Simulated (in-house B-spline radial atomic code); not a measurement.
**Og¹¹⁵⁺: other nuclei and constants**

Aim: how the energy and levels of Og¹¹⁵⁺ answer to the model or size of the nucleus and the speed of light.

Method: Dirac-Hartree-Fock, average of configuration, Fermi nucleus, basis-set limit. Code: in-house B-spline radial atomic code version 1.

### 1 The system

* element: oganesson (Z = 118)
* charge: +115
* electrons: 3
* configuration: [He] 2s1
* Hamiltonian: Dirac-Coulomb
* nucleus: Fermi, rms radius 6.135 fm

The outer shells:

[He] 2s1
```
[He] core
2s [↑ ]
```

The boxes draw the filling by Hund's rule, which heavy ions in jj coupling don't follow; these runs average over all states of the configuration.

Settings, as recorded:

```ini
Z = 118
electrons = 3.0
configuration = [He] 2s1
hamiltonian = dirac
method = hf
spin_polarised = False
nucleus = fermi
rms_radius = 6.1351936736526005
mass_number = 295
atomic_mass = 295.216178
speed_of_light = 137.035999084
```

This reference run was done before. Its total energy is -20452.082919 hartree (electron-nucleus part -57971.6912, recoil term 0.03800470), and its levels are (the highest eight at most):

| orbital | occupation | energy (eV) | <r> (bohr) |
| --- | --- | --- | --- |
| 1s1/2 | 2 | -243572.8 | 0.008778 |
| 2s1/2 | 1 | -64270.2 | 0.03494 |

### 2 Gaussian nucleus

Changes to the settings of step 1:

```diff
@@ -6,3 +6,3 @@
 spin_polarised = False
-nucleus = fermi
+nucleus = gauss
 rms_radius = 6.1351936736526005
```

The program writes no log. Results of the run, from its result record (rounded, main fields):

```text
status: converged
scf [iteration, energy, orbital gradient]:
  - [1, -20449.1359911, 15.5]
  - [2, -20455.1285131, 0.0924]
  - [3, -20455.128571, 0.046]
  - [4, -20455.1285854, 0.0229]
  - [5, -20455.1285901, 9.57e-05]
  - [6, -20455.1285901, 2.22e-08]
energy [hartree]: {"total": -20455.1285901, "kinetic": 37369.3685675, "nuclear": -58012.4690671, "coulomb": 308.251233633, "exact_exchange": -120.279324137}
breit [hartree]: {"gaunt": 34.0711, "retardation": -0.5184251, "frequency_dependence": 0.07017052}
qed [hartree]: {"uehling": -37.83061, "wichmann_kroll": 2.417426}
recoil [hartree]: 0.03801036
orbitals [hartree, bohr; first row names the columns]:
  - ["name", "occ", "eps", "<r>"]
  - ["1s1/2", 2.0, -8952.470342, 0.0087761]
  - ["2s1/2", 1.0, -2362.2159967, 0.034938]
sum_r [bohr^k]: {"-1": 492.923, "1": 0.05249007, "2": 0.001746758}
energy_minus_base [hartree]: -3.04567161
```

Wall time 0.08 s (1 thread, shared host).

energy_minus_base is the energy less that of the reference run.

### 3 Uniform sphere

Changes to the settings of step 2:

```diff
@@ -6,3 +6,3 @@
 spin_polarised = False
-nucleus = gauss
+nucleus = sphere
 rms_radius = 6.1351936736526005
```

Main fields:

```text
status: converged
scf [iteration, energy, orbital gradient]:
  - [1, -20445.5568239, 15.5]
  - [2, -20451.5456588, 0.0923]
  - [3, -20451.5457166, 0.046]
  - [4, -20451.5457309, 0.0229]
  - [5, -20451.5457356, 9.55e-05]
  - [6, -20451.5457356, 2.15e-08]
energy [hartree]: {"total": -20451.5457356, "kinetic": 37325.0530913, "nuclear": -57964.5152582, "coulomb": 308.154856877, "exact_exchange": -120.238425507}
breit [hartree]: {"gaunt": 34.05454, "retardation": -0.5182335, "frequency_dependence": 0.07015502}
qed [hartree]: {"uehling": -37.67945, "wichmann_kroll": 2.413983}
recoil [hartree]: 0.0380037
orbitals [hartree, bohr; first row names the columns]:
  - ["name", "occ", "eps", "<r>"]
  - ["1s1/2", 2.0, -8950.9015254, 0.0087783]
  - ["2s1/2", 1.0, -2361.8262535, 0.034944]
sum_r [bohr^k]: {"-1": 492.4946, "1": 0.0525011, "2": 0.001747374}
energy_minus_base [hartree]: 0.537182879
```

It took 0.07 s on 1 thread, shared host.

### 4 Nearly point-like nucleus (rms radius 0.01 fm)

Changes to the settings of step 3:

```diff
@@ -6,4 +6,4 @@
 spin_polarised = False
-nucleus = sphere
-rms_radius = 6.1351936736526005
+nucleus = gauss
+rms_radius = 0.01
 mass_number = 295
```

Main fields:

```text
status: converged
scf [iteration, energy, orbital gradient]:
  - [1, -20731.2216339, 15.7]
  - [2, -20737.4917096, 0.0995]
  - [3, -20737.4917798, 0.0495]
  - [4, -20737.4917972, 0.0247]
  - [5, -20737.4918029, 0.00011]
  - [6, -20737.4918029, 2.63e-08]
energy [hartree]: {"total": -20737.4918029, "kinetic": 41173.8423044, "nuclear": -62103.7436157, "coulomb": 315.967330084, "exact_exchange": -123.55782175}
breit [hartree]: {"gaunt": 35.39188, "retardation": -0.5336423, "frequency_dependence": 0.07140883}
qed [hartree]: {"uehling": -51.03818, "wichmann_kroll": 2.710963}
recoil [hartree]: 0.03853505
orbitals [hartree, bohr; first row names the columns]:
  - ["name", "occ", "eps", "<r>"]
  - ["1s1/2", 2.0, -9076.001479, 0.0086017]
  - ["2s1/2", 1.0, -2393.0793367, 0.034427]
sum_r [bohr^k]: {"-1": 526.305, "1": 0.05163001, "2": 0.001699002}
energy_minus_base [hartree]: -285.408884
```

It took 0.21 s on 1 thread, shared host.

### 5 Rms radius × 0.98

Changes to the settings of step 4:

```diff
@@ -6,4 +6,4 @@
 spin_polarised = False
-nucleus = gauss
-rms_radius = 0.01
+nucleus = fermi
+rms_radius = 6.0125
 mass_number = 295
```

Main fields:

```text
status: converged
scf [iteration, energy, orbital gradient]:
  - [1, -20451.6881505, 15.5]
  - [2, -20457.682312, 0.0928]
  - [3, -20457.68237, 0.0462]
  - [4, -20457.6823844, 0.023]
  - [5, -20457.6823891, 9.6e-05]
  - [6, -20457.6823891, 2.21e-08]
energy [hartree]: {"total": -20457.6823891, "kinetic": 37390.5028044, "nuclear": -58036.1952746, "coulomb": 308.317494757, "exact_exchange": -120.307413666}
breit [hartree]: {"gaunt": 34.08299, "retardation": -0.5185573, "frequency_dependence": 0.0701821}
qed [hartree]: {"uehling": -37.87058, "wichmann_kroll": 2.419137}
recoil [hartree]: 0.0380151
orbitals [hartree, bohr; first row names the columns]:
  - ["name", "occ", "eps", "<r>"]
  - ["1s1/2", 2.0, -8953.5923121, 0.0087745]
  - ["2s1/2", 1.0, -2362.4876839, 0.034933]
sum_r [bohr^k]: {"-1": 493.0816, "1": 0.05248242, "2": 0.00174633}
energy_minus_base [hartree]: -5.59947064
```

Run time: 0.08 s. Hardware: 1 thread, shared host.

### 6 Rms radius × 1.02

Changes to the settings of step 5:

```diff
@@ -7,3 +7,3 @@
 nucleus = fermi
-rms_radius = 6.0125
+rms_radius = 6.2579
 mass_number = 295
```

Main fields:

```text
status: converged
scf [iteration, energy, orbital gradient]:
  - [1, -20440.5060598, 15.4]
  - [2, -20446.4897041, 0.0918]
  - [3, -20446.4897617, 0.0457]
  - [4, -20446.489776, 0.0228]
  - [5, -20446.4897807, 9.49e-05]
  - [6, -20446.4897807, 2.08e-08]
energy [hartree]: {"total": -20446.4897807, "kinetic": 37273.2677299, "nuclear": -57907.5971065, "coulomb": 308.021445211, "exact_exchange": -120.181849343}
breit [hartree]: {"gaunt": 34.0311, "retardation": -0.5179677, "frequency_dependence": 0.07013262}
qed [hartree]: {"uehling": -37.55686, "wichmann_kroll": 2.409888}
recoil [hartree]: 0.0379943
orbitals [hartree, bohr; first row names the columns]:
  - ["name", "occ", "eps", "<r>"]
  - ["1s1/2", 2.0, -8948.6838111, 0.0087815]
  - ["2s1/2", 1.0, -2361.2825626, 0.034954]
sum_r [bohr^k]: {"-1": 492.0397, "1": 0.05251646, "2": 0.001748233}
energy_minus_base [hartree]: 5.59313782
```

Run time: 0.08 s. Hardware: 1 thread, shared host.

### 7 Speed of light × 0.95

Settings, as recorded:

```ini
Z = 118
electrons = 3.0
configuration = [He] 2s1
hamiltonian = dirac
method = hf
spin_polarised = False
nucleus = fermi
rms_radius = 6.1351936736526005
mass_number = 295
atomic_mass = 295.216178
speed_of_light = 130.1841991298
```

Main fields:

```text
status: converged
scf [iteration, energy, orbital gradient]:
  - [1, -21459.0491649, 15.9]
  - [2, -21465.6053303, 0.11]
  - [3, -21465.6054207, 0.0549]
  - [4, -21465.6054431, 0.0273]
  - [5, -21465.6054505, 0.000133]
  - [6, -21465.6054505, 4.11e-08]
energy [hartree]: {"total": -21465.6054505, "kinetic": 43757.6180964, "nuclear": -65427.8697085, "coulomb": 336.294519369, "exact_exchange": -131.648357733}
orbitals [hartree, bohr; first row names the columns]:
  - ["name", "occ", "eps", "<r>"]
  - ["1s1/2", 2.0, -9378.1312615, 0.0081864]
  - ["2s1/2", 1.0, -2504.6967658, 0.032665]
sum_r [bohr^k]: {"-1": 556.5225, "1": 0.04903807, "2": 0.001546278}
energy_minus_base [hartree]: -1013.52253
```

Wall time 0.04 s (1 thread, shared host).

### 8 The shifts

All values are changes from the reference run; energy changes under 5e-04 eV count as noise.

| change | Δ total energy (eV) | Δ 1s1/2 level (eV) | Δ 2s1/2 level (eV) |
| --- | --- | --- | --- |
| Gaussian nucleus | -82.88 | -36.29 | -9.017 |
| uniform sphere | +14.62 | +6.401 | +1.588 |
| nearly point-like nucleus (rms radius 0.01 fm) | -7766 | -3398 | -848.9 |
| rms radius × 0.98 | -152.4 | -66.82 | -16.41 |
| rms radius × 1.02 | +152.2 | +66.75 | +16.38 |
| speed of light × 0.95 | -2.758e+04 | -1.162e+04 | -3886 |

What this shows: The largest shift, -2.758e+04 eV, belongs to the run "speed of light × 0.95". A radius 2 % larger raises the energy by 152 eV, and one 2 % smaller lowers it by 152 eV. At a fixed rms radius the shape of the nuclear charge matters less than that: at most 83 eV.
